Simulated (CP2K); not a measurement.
# PBE/TZV2P-MOLOPT-PBE-GTH (core potential) run of CH2FNOSn (SMILES O=C=[N][SnH2][F]), part 2 of 2

CP2K 2026.2. The steps go on from the part before.

### Step 3. The distorted shape at the same level

The input, run.inp:

```
&GLOBAL
   PROJECT_NAME run
   RUN_TYPE ENERGY
   PRINT_LEVEL MEDIUM
&END
&FORCE_EVAL
   METHOD QS
   &DFT
      BASIS_SET_FILE_NAME BASIS_MOLOPT_UZH
      POTENTIAL_FILE_NAME POTENTIAL_UZH
      &QS
         METHOD GPW
         EPS_DEFAULT 1.0E-10
      &END
      &MGRID
         CUTOFF 400
         REL_CUTOFF 50
         NGRIDS 4
      &END
      ! cluster boundary conditions
      &POISSON
         PERIODIC NONE
         POISSON_SOLVER MULTIPOLE
      &END
      &SCF
         SCF_GUESS ATOMIC
         EPS_SCF 1.0E-06
         MAX_SCF 150
         ADDED_MOS 10
         &DIAGONALIZATION
            ALGORITHM STANDARD
         &END
         &MIXING
            METHOD BROYDEN_MIXING
            ALPHA 0.3
            NBUFFER 8
         &END
      &END
      &XC
         &XC_FUNCTIONAL PBE
         &END
      &END
      ! extra output
      &PRINT
         &MOMENTS
            PERIODIC F
            REFERENCE COM
            MAX_MOMENT 1
         &END
         &MO ON
            ENERGIES T
            OCCUPATION_NUMBERS T
            NDIGITS 6
            &EACH
               QS_SCF 0
            &END
            ADD_LAST NUMERIC
         &END
         &HIRSHFELD OFF
         &END
      &END
   &END
   ! structure
   &SUBSYS
      ! box in angstrom
      &CELL
         ABC 9.8 11.6 10.1
         PERIODIC NONE
      &END
      &COORD
         O      4.312541     3.517300     4.011250
         C      4.412741     4.479800     4.659050
         N      4.513341     5.428400     5.392250
         Sn     4.691641     7.418200     5.261350
         F      3.501959     7.968363     3.491949
         H      3.915641     8.082700     6.608050
         H      6.298041     7.815100     4.899650
      &END
      &KIND O
         BASIS_SET TZV2P-MOLOPT-PBE-GTH-q6
         POTENTIAL GTH-PBE-q6
      &END
      &KIND C
         BASIS_SET TZV2P-MOLOPT-PBE-GTH-q4
         POTENTIAL GTH-PBE-q4
      &END
      &KIND N
         BASIS_SET TZV2P-MOLOPT-PBE-GTH-q5
         POTENTIAL GTH-PBE-q5
      &END
      &KIND Sn
         BASIS_SET TZV2P-MOLOPT-PBE-GTH-q14
         POTENTIAL GTH-PBE-q14
      &END
      &KIND F
         BASIS_SET TZV2P-MOLOPT-PBE-GTH-q7
         POTENTIAL GTH-PBE-q7
      &END
      &KIND H
         BASIS_SET TZV2P-MOLOPT-PBE-GTH-q1
         POTENTIAL GTH-PBE-q1
      &END
   &END
&END
```

Run with:

```console
$ OMP_NUM_THREADS=1 cp2k.psmp run.inp > run.out
```

The program printed:

```text
CP2K| version string:                                       CP2K version 2026.2
 CP2K| Input file name                                                   run.inp

 GLOBAL| Basis set file name                                    BASIS_MOLOPT_UZH
 GLOBAL| Potential file name                                       POTENTIAL_UZH
 GLOBAL| Coordinate file name                                      __STD_INPUT__
 GLOBAL| Method name                                                        CP2K
 GLOBAL| Project name                                                        run
 GLOBAL| Run type                                                         ENERGY
 GLOBAL| FFT library                                                       FFTW3
 GLOBAL| Diagonalization library                                       ScaLAPACK
 GLOBAL| Global print level                                               MEDIUM
 GLOBAL| Total number of message passing processes                             1
 GLOBAL| Number of threads for this process                                    1
 GLOBAL| CPU model name                                                  UNKNOWN

 CELL| Volume [angstrom^3]:                                          1148.168000
 CELL| Vector a [angstrom]:       9.800     0.000     0.000   |a| =     9.800000
 CELL| Vector b [angstrom]:       0.000    11.600     0.000   |b| =    11.600000
 CELL| Vector c [angstrom]:       0.000     0.000    10.100   |c| =    10.100000
 CELL| Angle (b,c), alpha [degree]:                                    90.000000
 CELL| Angle (a,c), beta  [degree]:                                    90.000000
 CELL| Angle (a,b), gamma [degree]:                                    90.000000
 CELL| Numerically orthorhombic:                                             YES
 CELL| Periodicity                                                          NONE

 GENERATE|  Preliminary Number of Bonds generated:                             0
 GENERATE|  Achieved consistency in connectivity generation.

 PW_GRID| Information for grid number                                          1
 PW_GRID| Cutoff [a.u.]                                                     23.7
 PW_GRID| spherical cutoff:                                                   NO
 PW_GRID|   Bounds   1              0      49                Points:          50
 PW_GRID|   Bounds   2              0      49                Points:          50
 PW_GRID|   Bounds   3              0      49                Points:          50
 PW_GRID| Volume element (a.u.^3)  0.6199E-01     Volume (a.u.^3)      7748.2218
 PW_GRID| Grid span                                                    HALFSPACE

 DFT| Spin restricted Kohn-Sham (RKS) calculation                            RKS
 DFT| Multiplicity                                                             1
 DFT| Number of spin states                                                    1
 DFT| Charge                                                                   0
 DFT| Self-interaction correction (SIC)                                       NO
 DFT| Cutoffs: density                                              1.000000E-10
 DFT|          gradient                                             1.000000E-10
 DFT|          tau                                                  1.000000E-10
 DFT|          cutoff_smoothing_range                               0.000000E+00
 DFT| XC density smoothing                                                  NONE
 DFT| XC derivatives                                                          PW

 FUNCTIONAL| PBE:

 QS| Method:                                                                 GPW
 QS| Density plane wave grid type                        NON-SPHERICAL FULLSPACE
 QS| Number of grid levels:                                                    4
 QS| Density cutoff [a.u.]:                                                200.0
 QS| Multi grid cutoff [a.u.]: 1) grid level                               200.0
 QS|                           2) grid level                                66.7
 QS|                           3) grid level                                22.2
 QS|                           4) grid level                                 7.4
 QS| Grid level progression factor:                                          3.0
 QS| Relative density cutoff [a.u.]:                                        25.0
 QS| Interaction thresholds: eps_pgf_orb:                                1.0E-05
 QS|                         eps_filter_matrix:                          0.0E+00
 QS|                         eps_core_charge:                            1.0E-12
 QS|                         eps_rho_gspace:                             1.0E-10
 QS|                         eps_rho_rspace:                             1.0E-10
 QS|                         eps_gvg_rspace:                             1.0E-05
 QS|                         eps_ppl:                                    1.0E-02
 QS|                         eps_ppnl:                                   1.0E-07

 ATOMIC KIND INFORMATION

  1. Atomic kind: O                                     Number of atoms:       1

     Orbital Basis Set                                   TZV2P-MOLOPT-PBE-GTH-q6

       Number of orbital shell sets:                                           1
       Number of orbital shells:                                               9
       Number of primitive Cartesian functions:                                5
[... 188 lines left out ...]
  Step     Update method      Time    Convergence         Total energy    Change
[... 1 line left out ...]
  Decoupling Energy:                                              -0.0000173177
[... 1 line left out ...]
  Decoupling Energy:                                               0.0000052202
[... 1 line left out ...]
  Decoupling Energy:                                               0.0000840034
[... 1 line left out ...]
  Decoupling Energy:                                               0.0002747549
[... 1 line left out ...]
  Decoupling Energy:                                               0.0003852187
[... 1 line left out ...]
  Decoupling Energy:                                               0.0005274397
[... 1 line left out ...]
  Decoupling Energy:                                               0.0005952778
[... 1 line left out ...]
  Decoupling Energy:                                               0.0007089279
[... 1 line left out ...]
  Decoupling Energy:                                               0.0007508797
[... 1 line left out ...]
  Decoupling Energy:                                               0.0007658516
[... 1 line left out ...]
  Decoupling Energy:                                               0.0007685539
[... 1 line left out ...]
  Decoupling Energy:                                               0.0007678380
[... 1 line left out ...]
  Decoupling Energy:                                               0.0007667000
[... 1 line left out ...]
  Decoupling Energy:                                               0.0007663689
[... 1 line left out ...]
  Decoupling Energy:                                               0.0007663363
[... 1 line left out ...]
  Decoupling Energy:                                               0.0007664411
[... 1 line left out ...]
  Decoupling Energy:                                               0.0007665852
[... 1 line left out ...]
  Decoupling Energy:                                               0.0007666531
[... 1 line left out ...]
  Decoupling Energy:                                               0.0007667628
[... 1 line left out ...]
  Decoupling Energy:                                               0.0007668586
[... 1 line left out ...]
  Decoupling Energy:                                               0.0007668908
[... 1 line left out ...]
  Decoupling Energy:                                               0.0007668944
[... 1 line left out ...]
  Decoupling Energy:                                               0.0007668925
[... 2 lines left out ...]
  *** SCF run converged in    23 steps ***

  Electronic density on regular grids:        -37.9999999180        0.0000000820
  Core density on regular grids:               37.9999999979       -0.0000000021
  Total charge density on r-space grids:        0.0000000798
  Total charge density g-space grids:           0.0000000798

  Overlap energy of the core charge distribution:               0.00000389149100
  Self energy of the core charge distribution:               -254.24273533454868
  Core Hamiltonian energy:                                     74.08077645626635
  Hartree energy:                                              76.82908760560289
  Exchange-correlation energy:                                -21.26975246914493

  Total energy:                                              -124.60261985033335

 MO| EIGENVALUES AND OCCUPATION NUMBERS
 MO|
 MO|  Index      Eigenvalue [a.u.]        Eigenvalue [eV]             Occupation
 MO|      1              -1.031295             -28.062970               2.000000
 MO|      2              -1.024628             -27.881557               2.000000
 MO|      3              -1.019962             -27.754568               2.000000
[... 25 lines of this table left out ...]
 MO|     29               0.078367               2.132482               0.000000
 MO| Sum:                                                              38.000000
 MO| E(Fermi):           -0.273726 a.u.         -7.448475 eV
 MO| Band gap:            0.157797 a.u.          4.293878 eV

 !-----------------------------------------------------------------------------!
                     Mulliken Population Analysis

 #  Atom  Element  Kind  Atomic population                           Net charge
       1     O        1          6.567308                             -0.567308
       2     C        2          3.042861                              0.957139
       3     N        3          5.841340                             -0.841340
       4     Sn       4         12.835391                              1.164609
       5     F        5          7.560407                             -0.560407
       6     H        6          1.075076                             -0.075076
       7     H        6          1.077617                             -0.077617
 # Total charge                             38.000000                 -0.000000

 !-----------------------------------------------------------------------------!

 ELECTRIC/MAGNETIC MOMENTS
  Reference Point [Bohr]              8.51574002     12.83245661      9.33917861
  Charges
    Electronic=    -38.00000000    Core=    38.00000000    Total=    -0.00000000
  Dipoles are based on the traditional operator.
  Dipole moment [Debye]
    X=  0.2386309E+01 Y=  0.1729406E+01 Z=  0.3395965E+01  Total=      4.4964317

 ENERGY| Total FORCE_EVAL ( QS ) energy [hartree]           -124.602619850333355

 MEMORY| Estimated peak process memory [MiB]                                1557

 -------------------------------------------------------------------------------
 ----                             MULTIGRID INFO                            ----
 -------------------------------------------------------------------------------
 count for grid        1:         165137          cutoff [a.u.]          200.00
 count for grid        2:          82641          cutoff [a.u.]           66.67
 count for grid        3:          42726          cutoff [a.u.]           22.22
 count for grid        4:          15931          cutoff [a.u.]            7.41
 total gridlevel count  :         306435

 -------------------------------------------------------------------------------
 -                                                                             -
 -                                T I M I N G                                  -
 -                                                                             -
 -------------------------------------------------------------------------------
 SUBROUTINE                       CALLS  ASD         SELF TIME        TOTAL TIME
                                MAXIMUM       AVERAGE  MAXIMUM  AVERAGE  MAXIMUM
 CP2K                                 1  1.0    0.109    0.109   44.461   44.461
 qs_energies                          1  2.0    0.000    0.000   43.720   43.720
 scf_env_do_scf                       1  3.0    0.000    0.000   42.937   42.937
 scf_env_do_scf_inner_loop           23  4.0    0.002    0.002   42.937   42.937
 qs_ks_update_qs_env                 23  5.0    0.000    0.000   31.613   31.613
 rebuild_ks_matrix                   23  6.0    0.000    0.000   31.611   31.611
 qs_ks_build_kohn_sham_matrix        23  7.0    0.003    0.003   31.611   31.611
 qs_vxc_create                       23  8.0    0.000    0.000   24.564   24.564
 xc_vxc_pw_create                    23  9.0    0.231    0.231   24.563   24.563
 fft_wrap_pw1pw2                    419 10.1    0.007    0.007   24.089   24.089
 fft_wrap_pw1pw2_200                278 11.4    2.747    2.747   23.479   23.479
 xc_rho_set_and_dset_create          23 10.0    0.161    0.161   14.934   14.934
 fft3d_s                            420 12.1   13.124   13.124   13.134   13.134
 xc_pw_derive                       138 11.0    0.001    0.001   12.770   12.770
 xc_functional_eval                  23 11.0    0.000    0.000    9.431    9.431
 -------------------------------------------------------------------------------

 -------------------------------------------------------------------------------
```

It took 45 s on 1 thread of Arm Neoverse V1, shared host; peak memory 1.6 GiB.

### Step 4. Outcome

What follows sums up all 2 parts.

At PBE/TZV2P-MOLOPT-PBE-GTH (core potential):

| quantity | value |
| --- | --- |
| first shape: total energy | -124.61573 Eh |
| first shape: dipole moment | 3.76 D |
| first shape: HOMO energy | -7.22 eV |
| first shape: LUMO energy | -2.13 eV |
| first shape: HOMO–LUMO gap | 5.09 eV |
| distorted shape: total energy | -124.60262 Eh |
| distorted shape: dipole moment | 4.50 D |
| distorted shape: HOMO energy | -7.45 eV |
| distorted shape: LUMO energy | -3.15 eV |
| distorted shape: HOMO–LUMO gap | 4.29 eV |
| energy change with the Sn4–F5 bond stretched from 1.915 to 2.202 Å | 0.357 eV |

**Reading.** With the Sn4–F5 bond stretched from 1.915 to 2.202 Å the energy rises by 0.36 eV (34.4 kJ/mol). The first shape isn't relaxed at this level, so the change isn't measured from a minimum.
